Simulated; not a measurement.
# CuGe2: one candidate structure, part 2 of 3

Aim: relax CuGe2 from this start, AlB2 type (P6/mmm, No. 191), and see where it ends.

DFT PBE, scalar-relativistic, plane waves, PAW. The steps go on from the part before.

## 4. Coarse relaxation (candidate A)

input.yaml

```yaml
crystal:
  lattice:
    - [4.4382825106, 0.0, 0.0]
    - [-2.2191412553, 3.8436654034, 0.0]
    - [0.0, 0.0, 3.070267567]
  atoms:
    - { symbol: Cu, position: [0.0, 0.0, 0.0] }
    - { symbol: Ge, position: [0.3333333333, 0.6666666667, 0.5] }
    - { symbol: Ge, position: [0.6666666667, 0.3333333333, 0.5] }
basis:
  ecutwfc: 420
kpoints:
  mp_grid: { grid: [6, 6, 6] }
hamiltonian:
  xc: pbe
scf:
  occupations: { method: gaussian, width: 0.1 }
  lower_state_search: "off"
output:
  forces: true
  stress: true
  eigenvalues: true
relax:
  adjacent_minimum: "off"
  f_tol: 0.04
  max_steps: 70
  cell: { stress_tol: 0.4 }
```

Log:

```text
Warning: RAYON_NUM_THREADS=1 ignored (pool sized by the plan → 1); use --threads N
Engine: dft, x86_64-unknown-linux-gnu
Pseudopotentials: kind: paw
Pseudopotential: Cu, paw, valence charge 19, recommended cutoff 420 eV (normal), Cu.paw
Pseudopotential: Ge, paw, valence charge 14, recommended cutoff 420 eV (normal), Ge.paw
Functional definition: PBE
  parameter kappa = 0.804
  parameter beta = 0.06672455060314922
  exchange = pbe_x(kappa = kappa, mu = beta*pi^2/3)
  correlation = pbe_c(beta = beta)
Crystal: 3 atoms, lattice volume = 52.377 Å³
Basis set: ecut = 420 eV, 1025 PW (Γ), exchange–correlation on 60×60×48 points (8 copies of the dense FFT grid, shifted against one another)
Bands: 29, of which v1, the nominal top of the filled ones, is band 24 counted from 1 (23 counted from 0)
Symmetry: 24 space group operations
Space group: P6/mmm (ITA 191), of the structure as read, at distance tolerance 3.7e-5 Å
k-points: 28 of 216
Non-local potential: Cu, projectors of the file, l = 0: 3, l = 1: 2, l = 2: 3, l = 3: 1
Non-local potential: Ge, projectors of the file, l = 0: 2, l = 1: 2, l = 2: 3, l = 3: 1
PAW form: soft (Blöchl's): semilocal exchange-correlation on the pseudo side does not see the compensation charge
PAW one-centre angular grid: Cu, 590 points (default); XC on 64 Gauss nodes
PAW one-centre angular grid: Ge, 590 points (default); XC on 64 Gauss nodes
Initial density: superposition of atomic densities (neutral atoms: chi_scale 0, normalization atom), corrected by the library's trained network
Initial wavefunctions: pseudopotential atomic-orbital guess
Functional: x = pbe(κ = 0.804, μ = 0.2195149727645171), c = pbe(β = 0.06672455060314922)
SCF iter   1: F=—  HF=-15213.854079 eV  |F-HF|=—  |Δ(HF+E_count)|=         —  Δρ=2.63e-3  dr2=3.16e-3  ethr=1.77e-3  ⟨swp⟩=5.4  Hψ=2916  notcnv=0
preconditioner: auto → Resta (q_TF=auto, 2.679 Å⁻¹)  ε∞=3.9  [insulator: Δε(μ)=0.149 eV  Ē_g=18.804 eV  σ=0.100 eV  W_gap=0.58  n_scr=20 (ndim 8)  ℏωp=32.0 eV  f_vac=0.000  D(μ)=0.34/eV (n_scr^D=0)  ε∞_Penn≈3.9]
SCF iter   2: F=—  HF=-15213.853897 eV  |F-HF|=—  |Δ(HF+E_count)|=   1.82e-4  Δρ=1.64e-3  dr2=1.27e-3  ethr=6.71e-6  ⟨swp⟩=2.0  Hψ=1283  notcnv=0
SCF iter   3: F=—  HF=-15213.853685 eV  |F-HF|=—  |Δ(HF+E_count)|=   2.12e-4  Δρ=3.34e-4  dr2=3.42e-5  ethr=2.71e-6  ⟨swp⟩=2.0  Hψ=1014  notcnv=0
SCF iter   4: F=—  HF=-15213.853588 eV  |F-HF|=—  |Δ(HF+E_count)|=   9.67e-5  Δρ=1.08e-4  dr2=3.67e-6  ethr=7.28e-8  ⟨swp⟩=2.0  Hψ=1325  notcnv=0
SCF iter   5: F=—  HF=-15213.853589 eV  |F-HF|=—  |Δ(HF+E_count)|=   8.73e-7  Δρ=4.09e-5  dr2=6.00e-7  ethr=7.80e-9  ⟨swp⟩=2.0  Hψ=1017  notcnv=0
SCF iter   6: F=—  HF=-15213.853589 eV  |F-HF|=—  |Δ(HF+E_count)|=   1.33e-7  Δρ=2.27e-5  dr2=1.44e-7  ethr=2.13e-10  ⟨swp⟩=6.7  Hψ=3456  notcnv=0
SCF iter   7: F=-15213.853589 eV  HF=-15213.853589 eV  |F-HF|=1.42e-9  |Δ(HF+E_count)|=   6.67e-8  Δρ=2.69e-6  dr2=2.56e-9  ethr=2.13e-10  ⟨swp⟩=4.0  Hψ=2715  notcnv=0
SCF 1 converged in 7 iterations: F = -15213.853589 eV  dr2 = 2.56e-9
relax step   1: F+E_penalty+E_count = -15213.85358932 eV  Δ(F+E_penalty+E_count) = +0.000e0 eV  max|allowed force component| = 1.480e-16 eV/Å  Δτ_max = 0.0000 Å  P = +0.301 GPa  Ω = 52.377 Å³  (7 SCF iters, dr2 threshold 1.00e-7 eV, accepted)
Crystal: 3 atoms, lattice volume = 51.482 Å³
Basis set: ecut = 420 eV, 987 PW (Γ), exchange–correlation on 60×60×48 points (8 copies of the dense FFT grid, shifted against one another)
Initial density: handed on by an earlier stage of this run
Initial wavefunctions: those handed on with the density
iter 1 solved again at ethr=2.19e-5 eV; its pass at ethr=3.10e-3 eV (dr2=1.03e-2 eV) is discarded
SCF iter   1: F=—  HF=-15214.009778 eV  |F-HF|=—  |Δ(HF+E_count)|=         —  Δρ=4.35e-3  dr2=1.05e-2  ethr=2.19e-5  ⟨swp⟩=1.7  Hψ=4643  notcnv=0
preconditioner: auto → Kerker (q_TF=auto, 2.687 Å⁻¹)  [metal: Δε(μ)=0.080 eV  Ē_g=18.886 eV  σ=0.100 eV  W_gap=0.39  n_scr=20 (ndim 8)  ℏωp=32.3 eV  f_vac=0.000  D(μ)=1.45/eV (n_scr^D=8)]
SCF iter   2: F=—  HF=-15214.008412 eV  |F-HF|=—  |Δ(HF+E_count)|=   1.37e-3  Δρ=2.45e-3  dr2=3.68e-3  ethr=2.19e-5  ⟨swp⟩=1.0  Hψ=814  notcnv=0
SCF iter   3: F=—  HF=-15214.007741 eV  |F-HF|=—  |Δ(HF+E_count)|=   6.71e-4  Δρ=1.38e-3  dr2=7.85e-4  ethr=7.83e-6  ⟨swp⟩=2.0  Hψ=1052  notcnv=0
SCF iter   4: F=—  HF=-15214.007556 eV  |F-HF|=—  |Δ(HF+E_count)|=   1.85e-4  Δρ=2.96e-4  dr2=2.71e-5  ethr=1.67e-6  ⟨swp⟩=2.0  Hψ=1001  notcnv=0
SCF iter   5: F=—  HF=-15214.007497 eV  |F-HF|=—  |Δ(HF+E_count)|=   5.87e-5  Δρ=5.73e-5  dr2=1.58e-6  ethr=5.76e-8  ⟨swp⟩=2.4  Hψ=1295  notcnv=0
SCF iter   6: F=—  HF=-15214.007497 eV  |F-HF|=—  |Δ(HF+E_count)|=   6.19e-7  Δρ=2.13e-5  dr2=2.21e-7  ethr=6.38e-10  ⟨swp⟩=6.6  Hψ=3983  notcnv=0
SCF iter   7: F=-15214.007498 eV  HF=-15214.007498 eV  |F-HF|=1.02e-7  |Δ(HF+E_count)|=   1.51e-7  Δρ=1.25e-5  dr2=5.25e-8  ethr=4.70e-10  ⟨swp⟩=4.5  Hψ=3128  notcnv=0
SCF 2 converged in 7 iterations: F = -15214.007498 eV  dr2 = 5.25e-8
relax step   2: F+E_penalty+E_count = -15214.00749751 eV  Δ(F+E_penalty+E_count) = -1.539e-1 eV  max|allowed force component| = 1.480e-16 eV/Å  Δτ_max = 0.0000 Å  P = -0.323 GPa  Ω = 51.482 Å³  energy of the carried Pulay correction = +3.034e-4 eV  (7 SCF iters, dr2 threshold 3.00e-7 eV, accepted)
Crystal: 3 atoms, lattice volume = 50.209 Å³
Basis set: ecut = 420 eV, 963 PW (Γ), exchange–correlation on 60×60×48 points (8 copies of the dense FFT grid, shifted against one another)
iter 1 solved again at ethr=2.01e-5 eV; its pass at ethr=3.10e-3 eV (dr2=9.44e-3 eV) is discarded
SCF iter   1: F=—  HF=-15214.113156 eV  |F-HF|=—  |Δ(HF+E_count)|=         —  Δρ=5.06e-3  dr2=9.48e-3  ethr=2.01e-5  ⟨swp⟩=2.0  Hψ=4885  notcnv=0
preconditioner: auto → none  [metal: Δε(μ)=0.083 eV  Ē_g=19.031 eV  σ=0.100 eV  W_gap=0.41  n_scr=8 (ndim 8)  ℏωp=32.7 eV  f_vac=0.000  D(μ)=2.72/eV (n_scr^D=26)]
SCF iter   2: F=—  HF=-15214.111748 eV  |F-HF|=—  |Δ(HF+E_count)|=   1.41e-3  Δρ=1.33e-3  dr2=6.32e-4  ethr=2.01e-5  ⟨swp⟩=2.0  Hψ=966  notcnv=0
SCF iter   3: F=—  HF=-15214.111685 eV  |F-HF|=—  |Δ(HF+E_count)|=   6.28e-5  Δρ=6.41e-4  dr2=1.28e-4  ethr=1.34e-6  ⟨swp⟩=2.2  Hψ=1304  notcnv=0
SCF iter   4: F=—  HF=-15214.111627 eV  |F-HF|=—  |Δ(HF+E_count)|=   5.75e-5  Δρ=1.09e-4  dr2=2.83e-6  ethr=2.73e-7  ⟨swp⟩=2.0  Hψ=1041  notcnv=0
iter 5 did not close the SCF: its close was put off for the readings that it lacked (scf_convergence_deferred on its scf_iter line)
SCF iter   5: F=-15214.111629 eV  HF=-15214.111629 eV  |F-HF|=4.05e-8  |Δ(HF+E_count)|=   1.34e-6  Δρ=1.99e-5  dr2=9.66e-8  ethr=6.02e-9  ⟨swp⟩=2.0  Hψ=1290  notcnv=0
SCF iter   6: F=-15214.111629 eV  HF=-15214.111629 eV  |F-HF|=1.13e-9  |Δ(HF+E_count)|=   5.10e-8  Δρ=1.52e-6  dr2=8.90e-10  ethr=2.06e-10  ⟨swp⟩=3.9  Hψ=3790  notcnv=0
SCF 3 converged in 6 iterations: F = -15214.111629 eV  dr2 = 8.90e-10
relax step   3: F+E_penalty+E_count = -15214.11162859 eV  Δ(F+E_penalty+E_count) = -1.041e-1 eV  max|allowed force component| = 1.035e-16 eV/Å  Δτ_max = 0.0000 Å  P = +0.565 GPa  Ω = 50.209 Å³  energy of the carried Pulay correction = +7.353e-4 eV  (6 SCF iters, dr2 threshold 3.00e-7 eV, accepted)
Crystal: 3 atoms, lattice volume = 50.508 Å³
Basis set: ecut = 420 eV, 999 PW (Γ), exchange–correlation on 60×60×48 points (8 copies of the dense FFT grid, shifted against one another)
iter 1 solved again at ethr=1.81e-5 eV; its pass at ethr=3.10e-3 eV (dr2=8.51e-3 eV) is discarded
SCF iter   1: F=—  HF=-15214.134359 eV  |F-HF|=—  |Δ(HF+E_count)|=         —  Δρ=3.10e-3  dr2=8.53e-3  ethr=1.81e-5  ⟨swp⟩=2.0  Hψ=4798  notcnv=0
preconditioner: auto → none  [insulator: Δε(μ)=0.189 eV  Ē_g=19.041 eV  σ=0.100 eV  W_gap=0.70  n_scr=8 (ndim 8)  ℏωp=32.6 eV  f_vac=0.000  D(μ)=0.96/eV (n_scr^D=6)  ε∞_Penn≈3.9]
SCF iter   2: F=—  HF=-15214.132619 eV  |F-HF|=—  |Δ(HF+E_count)|=   1.74e-3  Δρ=9.92e-4  dr2=7.11e-4  ethr=1.81e-5  ⟨swp⟩=1.7  Hψ=859  notcnv=0
SCF iter   3: F=—  HF=-15214.132481 eV  |F-HF|=—  |Δ(HF+E_count)|=   1.38e-4  Δρ=2.43e-4  dr2=1.18e-5  ethr=1.51e-6  ⟨swp⟩=2.0  Hψ=1343  notcnv=0
SCF iter   4: F=—  HF=-15214.132464 eV  |F-HF|=—  |Δ(HF+E_count)|=   1.69e-5  Δρ=1.06e-4  dr2=2.92e-6  ethr=2.52e-8  ⟨swp⟩=2.1  Hψ=1501  notcnv=0
iter 5 did not close the SCF: its close was put off for the readings that it lacked (scf_convergence_deferred on its scf_iter line)
SCF iter   5: F=-15214.132464 eV  HF=-15214.132465 eV  |F-HF|=1.85e-7  |Δ(HF+E_count)|=   2.69e-7  Δρ=3.35e-5  dr2=2.93e-7  ethr=6.21e-9  ⟨swp⟩=2.0  Hψ=1192  notcnv=0
SCF iter   6: F=-15214.132465 eV  HF=-15214.132465 eV  |F-HF|=8.96e-9  |Δ(HF+E_count)|=   2.64e-9  Δρ=3.95e-6  dr2=4.21e-9  ethr=6.23e-10  ⟨swp⟩=4.3  Hψ=4320  notcnv=0
SCF 4 converged in 6 iterations: F = -15214.132465 eV  dr2 = 4.21e-9
relax step   4: F+E_penalty+E_count = -15214.13246452 eV  Δ(F+E_penalty+E_count) = -2.084e-2 eV  max|allowed force component| = 2.504e-16 eV/Å  Δτ_max = 0.0000 Å  P = -0.212 GPa  Ω = 50.508 Å³  energy of the carried Pulay correction = +6.468e-4 eV  (6 SCF iters, dr2 threshold 3.00e-7 eV, accepted)
Crystal: 3 atoms, lattice volume = 50.410 Å³
Basis set: ecut = 420 eV, 975 PW (Γ), exchange–correlation on 60×60×48 points (8 copies of the dense FFT grid, shifted against one another)
iter 1 solved again at ethr=5.01e-7 eV; its pass at ethr=3.10e-3 eV (dr2=2.35e-4 eV) is discarded
SCF iter   1: F=—  HF=-15214.133154 eV  |F-HF|=—  |Δ(HF+E_count)|=         —  Δρ=6.39e-4  dr2=2.41e-4  ethr=5.01e-7  ⟨swp⟩=3.0  Hψ=4521  notcnv=0
preconditioner: auto → none  [insulator: Δε(μ)=0.105 eV  Ē_g=19.050 eV  σ=0.100 eV  W_gap=0.52  n_scr=8 (ndim 8)  ℏωp=32.7 eV  f_vac=0.000  D(μ)=1.21/eV (n_scr^D=6)  ε∞_Penn≈3.9]
SCF iter   2: F=—  HF=-15214.133072 eV  |F-HF|=—  |Δ(HF+E_count)|=   8.25e-5  Δρ=2.08e-4  dr2=2.63e-5  ethr=5.01e-7  ⟨swp⟩=1.3  Hψ=825  notcnv=0
SCF iter   3: F=—  HF=-15214.133066 eV  |F-HF|=—  |Δ(HF+E_count)|=   5.76e-6  Δρ=5.40e-5  dr2=7.71e-7  ethr=5.59e-8  ⟨swp⟩=2.0  Hψ=1160  notcnv=0
iter 4 did not close the SCF: its close was put off for the readings that it lacked (scf_convergence_deferred on its scf_iter line)
SCF iter   4: F=-15214.133066 eV  HF=-15214.133066 eV  |F-HF|=1.98e-8  |Δ(HF+E_count)|=   2.19e-7  Δρ=1.86e-5  dr2=9.10e-8  ethr=1.64e-9  ⟨swp⟩=2.1  Hψ=1459  notcnv=0
iter 5 did not close the SCF: its close was put off for the readings that it lacked (scf_convergence_deferred on its scf_iter line)
SCF iter   5: F=-15214.133066 eV  HF=-15214.133066 eV  |F-HF|=1.94e-8  |Δ(HF+E_count)|=   2.01e-8  Δρ=6.51e-6  dr2=1.36e-8  ethr=1.94e-10  ⟨swp⟩=2.0  Hψ=1364  notcnv=0
SCF iter   6: F=-15214.133066 eV  HF=-15214.133066 eV  |F-HF|=2.47e-9  |Δ(HF+E_count)|=   6.22e-9  Δρ=2.77e-6  dr2=2.88e-9  ethr=2.90e-11  ⟨swp⟩=2.8  Hψ=3147  notcnv=0
SCF 5 converged in 6 iterations: F = -15214.133066 eV  dr2 = 2.88e-9
relax step   5: F+E_penalty+E_count = -15214.13306575 eV  Δ(F+E_penalty+E_count) = -6.012e-4 eV  max|allowed force component| = 6.291e-16 eV/Å  Δτ_max = 0.0000 Å  P = -0.040 GPa  Ω = 50.410 Å³  energy of the carried Pulay correction = +6.770e-4 eV  (6 SCF iters, dr2 threshold 3.00e-7 eV, accepted)
Crystal: 3 atoms, lattice volume = 50.365 Å³
iter 1 solved again at ethr=5.06e-8 eV; its pass at ethr=3.10e-3 eV (dr2=2.38e-5 eV) is discarded
SCF iter   1: F=—  HF=-15214.133332 eV  |F-HF|=—  |Δ(HF+E_count)|=         —  Δρ=2.68e-4  dr2=2.83e-5  ethr=5.06e-8  ⟨swp⟩=3.0  Hψ=4500  notcnv=0
preconditioner: auto → none  [insulator: Δε(μ)=0.137 eV  Ē_g=19.055 eV  σ=0.100 eV  W_gap=0.62  n_scr=8 (ndim 8)  ℏωp=32.7 eV  f_vac=0.000  D(μ)=1.07/eV (n_scr^D=6)  ε∞_Penn≈3.9]
SCF iter   2: F=—  HF=-15214.133300 eV  |F-HF|=—  |Δ(HF+E_count)|=   3.19e-5  Δρ=9.07e-5  dr2=3.29e-6  ethr=5.06e-8  ⟨swp⟩=2.0  Hψ=997  notcnv=0
SCF iter   3: F=—  HF=-15214.133299 eV  |F-HF|=—  |Δ(HF+E_count)|=   5.55e-7  Δρ=4.70e-5  dr2=6.23e-7  ethr=7.00e-9  ⟨swp⟩=2.0  Hψ=1133  notcnv=0
iter 4 did not close the SCF: its close was put off for the readings that it lacked (scf_convergence_deferred on its scf_iter line)
SCF iter   4: F=-15214.133299 eV  HF=-15214.133299 eV  |F-HF|=2.84e-9  |Δ(HF+E_count)|=   1.12e-7  Δρ=5.75e-6  dr2=8.69e-9  ethr=1.33e-9  ⟨swp⟩=2.0  Hψ=1092  notcnv=0
iter 5 did not close the SCF: its close was put off for the readings that it lacked (scf_convergence_deferred on its scf_iter line)
SCF iter   5: F=-15214.133299 eV  HF=-15214.133299 eV  |F-HF|=3.46e-10  |Δ(HF+E_count)|=   4.57e-9  Δρ=1.03e-6  dr2=2.75e-10  ethr=1.85e-11  ⟨swp⟩=2.1  Hψ=1452  notcnv=0
SCF iter   6: F=-15214.133299 eV  HF=-15214.133299 eV  |F-HF|=2.73e-11  |Δ(HF+E_count)|=  9.46e-11  Δρ=2.05e-7  dr2=1.29e-11  ethr=1.00e-12  ⟨swp⟩=1.9  Hψ=2535  notcnv=0
SCF 6 converged in 6 iterations: F = -15214.133299 eV  dr2 = 1.29e-11
relax step   6: F+E_penalty+E_count = -15214.13329925 eV  Δ(F+E_penalty+E_count) = -2.335e-4 eV  max|allowed force component| = 1.604e-16 eV/Å  Δτ_max = 0.0000 Å  P = +0.015 GPa  Ω = 50.365 Å³  energy of the carried Pulay correction = +6.930e-4 eV  (6 SCF iters, dr2 threshold 3.00e-7 eV, accepted)
Basis set: ecut = 420 eV, 975 PW (Γ), exchange–correlation on 64×64×40 points (8 copies of the dense FFT grid, shifted against one another)
Initial wavefunctions: pseudopotential atomic-orbital guess (no wavefunctions were taken with the density)
iter 1 solved again at ethr=6.02e-8 eV; its pass at ethr=3.10e-3 eV (dr2=2.83e-5 eV) is discarded
SCF iter   1: F=—  HF=-15214.128423 eV  |F-HF|=—  |Δ(HF+E_count)|=         —  Δρ=1.53e-3  dr2=2.67e-5  ethr=6.02e-8  ⟨swp⟩=3.0  Hψ=4869  notcnv=0
preconditioner: auto → none  [insulator: Δε(μ)=0.137 eV  Ē_g=19.057 eV  σ=0.100 eV  W_gap=0.61  n_scr=8 (ndim 8)  ℏωp=32.7 eV  f_vac=0.000  D(μ)=1.06/eV (n_scr^D=6)  ε∞_Penn≈3.9]
SCF iter   2: F=—  HF=-15214.131679 eV  |F-HF|=—  |Δ(HF+E_count)|=   3.26e-3  Δρ=7.72e-4  dr2=9.74e-6  ethr=5.67e-8  ⟨swp⟩=2.1  Hψ=1050  notcnv=0
SCF iter   3: F=—  HF=-15214.132713 eV  |F-HF|=—  |Δ(HF+E_count)|=   1.03e-3  Δρ=1.38e-4  dr2=2.66e-6  ethr=2.07e-8  ⟨swp⟩=2.3  Hψ=1174  notcnv=0
SCF iter   4: F=—  HF=-15214.132736 eV  |F-HF|=—  |Δ(HF+E_count)|=   2.28e-5  Δρ=1.49e-5  dr2=1.29e-8  ethr=5.66e-9  ⟨swp⟩=2.0  Hψ=1436  notcnv=0
iter 5 did not close the SCF: its close was put off for the readings that it lacked (scf_convergence_deferred on its scf_iter line)
SCF iter   5: F=-15214.132736 eV  HF=-15214.132736 eV  |F-HF|=4.33e-8  |Δ(HF+E_count)|=   2.91e-7  Δρ=5.23e-6  dr2=1.02e-9  ethr=2.74e-11  ⟨swp⟩=2.0  Hψ=1290  notcnv=0
SCF iter   6: F=-15214.132736 eV  HF=-15214.132736 eV  |F-HF|=4.55e-11  |Δ(HF+E_count)|=   4.36e-8  Δρ=7.52e-7  dr2=1.58e-10  ethr=2.16e-12  ⟨swp⟩=2.0  Hψ=2690  notcnv=0
SCF 7 converged in 6 iterations: F = -15214.132736 eV  dr2 = 1.58e-10
relax step   7: F+E_penalty+E_count = -15214.13273622 eV  Δ(F+E_penalty+E_count) = +5.630e-4 eV  max|allowed force component| = 1.419e-16 eV/Å  Δτ_max = 0.0000 Å  P = +0.030 GPa  Ω = 50.365 Å³  stress off target by 1.41e-1 GPa  SCF on the basis re-selected at this cell (its energy is not comparable with the rows above)  (6 SCF iters)
basis re-selected at this cell: Δ(F+E_penalty+E_count) = +5.630e-4 eV, ΔP = +0.015 GPa vs the last step (what re-selecting the basis moved, of the pressure what is left beyond the Pulay correction that the steps carried, after the strain that the cell walked since its last selection, with what the two solves' SCF thresholds leave and, on support functions, any second-order correction that the steps lacked; it is no measure of the basis error at this ecutwfc). The dense FFT grid was sized anew with the basis: this SCF ran on 32×32×20 points, the steps before it on 30×30×24, so part of this shift can come from that change (see relax.cell in the input reference). This SCF's stress stands 1.41e-1 GPa from its target on what of the cell is left free (relax.cell.stress_tol is 4.00e-1 GPa) and its largest allowed force component is 1.42e-16 eV/Å (relax.f_tol is 4.00e-2 eV/Å): within both
SCF converged after 6 iterations
Free energy (F): -15214.132736 eV
Harris-Foulkes:  -15214.132736 eV  (|F-HF|=4.55e-11)
Internal energy: -15214.127427 eV  (E = F + TS)
E sigma→0 (E₀):  -15214.130082 eV
Entropy (-TS):   -0.005309 eV (-1.770 meV/atom)
Fermi energy:    12.253736 eV
--- Per-component energies (eV) ---
  E_band       = -635.633665
  E_kinetic    = 520.979592
  E_local      = -8904.843108  (includes V_loc(G=0)·N_el)
  E_nonlocal   = 1230.417212
  E_hartree    = 3921.364289
  E_xc         = -239.351410
  E_vxc        = -242.809883  (∫ρ·V_xc dr)
  E_paw        = -5705.006530  (= ΣΔE_a)
  E_vpaw       = -1082.108183  (= ΣTr[D̂ρ^β])
  E_aug_tail   = 0.001046  (compensation charges beyond the density's cutoff)
  E_ewald      = -6037.688519
  E_smearing   = -0.005309  (= −TS)
  E_closure    = 0.000000  (closes the sum)
  Σ components = -15214.132736   (vs F -15214.132736, Δ=0.00e0)
--- Forces (eV/Å), atoms counted from 1 ---
  atom   1  Cu     0.00000000     0.00000000     0.00000000
  atom   2  Ge     0.00000000     0.00000000     0.00000000
  atom   3  Ge     0.00000000    -0.00000000    -0.00000000
  max |Σ_I F_I| component: 1.85e-17 eV/Å
--- Stress (GPa, compression-positive) ---
       -0.025763      -0.000000      -0.000000
       -0.000000      -0.025763       0.000000
       -0.000000       0.000000       0.140747
  P = ⅓ Tr σ = 0.0297 GPa (0.297 kbar)
--- Band table (eV; the first three rows and the last of 28) ---
  k-point 0: bands = ["-100.0967", "-57.4883", "-57.4883", "-57.4765", "-12.5820", "-12.4958", "-12.4561", "-12.4561", "-12.3971", "-12.3971", "-12.3898", "-12.3898", "-12.3500", "-12.3500", "-0.5868", "6.1276", "7.9358", "7.9358", "8.7838", "10.1004", "10.1004", "11.0695", "11.0695", "11.2864", "11.2864", "12.5986", "18.8163", "22.9414", "23.8206"]
  k-point 1: bands = ["-100.0962", "-57.4878", "-57.4878", "-57.4837", "-12.5315", "-12.4541", "-12.4541", "-12.4400", "-12.4191", "-12.4191", "-12.3880", "-12.3880", "-12.3670", "-12.3670", "-0.0290", "6.6678", "8.3365", "8.3365", "9.1219", "9.6656", "9.6656", "11.1698", "11.1698", "12.2186", "12.2186", "12.8280", "14.5209", "20.0843", "24.7432"]
  k-point 2: bands = ["-100.0952", "-57.4982", "-57.4866", "-57.4866", "-12.4650", "-12.4650", "-12.4477", "-12.4477", "-12.4310", "-12.4033", "-12.4033", "-12.3817", "-12.3817", "-12.3281", "1.6089", "8.3112", "8.6236", "9.2142", "9.2142", "9.2184", "9.2184", "10.6515", "11.5709", "11.5709", "14.2262", "14.2262", "14.2624", "15.1970", "20.2637"]
  k-point 27: bands = ["-100.0947", "-57.5055", "-57.4860", "-57.4860", "-12.5068", "-12.4966", "-12.4538", "-12.4538", "-12.4387", "-12.4387", "-12.4106", "-12.3157", "-12.2987", "-12.2987", "5.4683", "5.4683", "8.1715", "8.1715", "9.2393", "9.7637", "9.7637", "9.8509", "10.0724", "10.0724", "13.2640", "16.8095", "16.8095", "17.0413", "19.2684"]
--- Relaxed structure (6 steps of the walk, 6 accepted, 1 SCFs on fresh bases) ---
  F+E_penalty+E_count = -15214.13273622 eV   max|allowed force component| = 1.419e-16 eV/Å   (the final SCF, on the basis selected at the relaxed cell)
  cell:  # Å, volume = 50.3647 Å³
    - [4.639595556954729, -5.997070516241519e-34, -3.645838107492861e-33]
    - [-2.3197977784773647, 4.018007615608207, -1.078910511656488e-33]
    - [-3.6810498247829454e-33, -2.1072199354750314e-33, 2.701688492856896]
  atoms:
    - { symbol: Cu, position: [-5.426635479233159e-35, -1.2804475613026763e-34, 2.551064133366566e-35] }
    - { symbol: Ge, position: [0.33333333333333337, 0.6666666666666667, 0.5] }
    - { symbol: Ge, position: [0.6666666666666667, 0.33333333333333337, 0.5] }
```

Run time: 18 s. Hardware: 1 thread of an x86-64 CPU, shared host; peak memory 0.41 GiB.

Step by step:

```
step  energy from step 1 (eV/cell)  largest force component (eV/Å)  pressure (GPa)  volume (Å³)
   1                        0.0000                          0.0000            0.30        52.38
   2                       -0.1539                          0.0000           -0.32        51.48
   3                       -0.2580                          0.0000            0.57        50.21
   4                       -0.2789                          0.0000           -0.21        50.51
   5                       -0.2795                          0.0000           -0.04        50.41
   6                       -0.2797                          0.0000            0.01        50.36
   7                       -0.2791                          0.0000            0.03        50.36
```

Step 1 is the start. Step 7 repeats the geometry before it on a plane-wave basis chosen anew for that cell, so its energy need not be comparable with the rows above.

|  | before | after | change |
| --- | --- | --- | --- |
| a (Å) | 4.438 | 4.640 | +4.5 % |
| b (Å) | 4.438 | 4.640 | +4.5 % |
| c (Å) | 3.070 | 2.702 | -12.0 % |
| volume (Å³/atom) | 17.46 | 16.79 | -3.8 % |
| shortest distance (Å) | 2.562 | 2.679 | +4.5 % |
| space group (0.01 Å) | P6/mmm | P6/mmm | same |

The run keeps the 24 symmetry operations of the start, so it could not have lowered the symmetry.

(Part 2 of 3 ends here.)
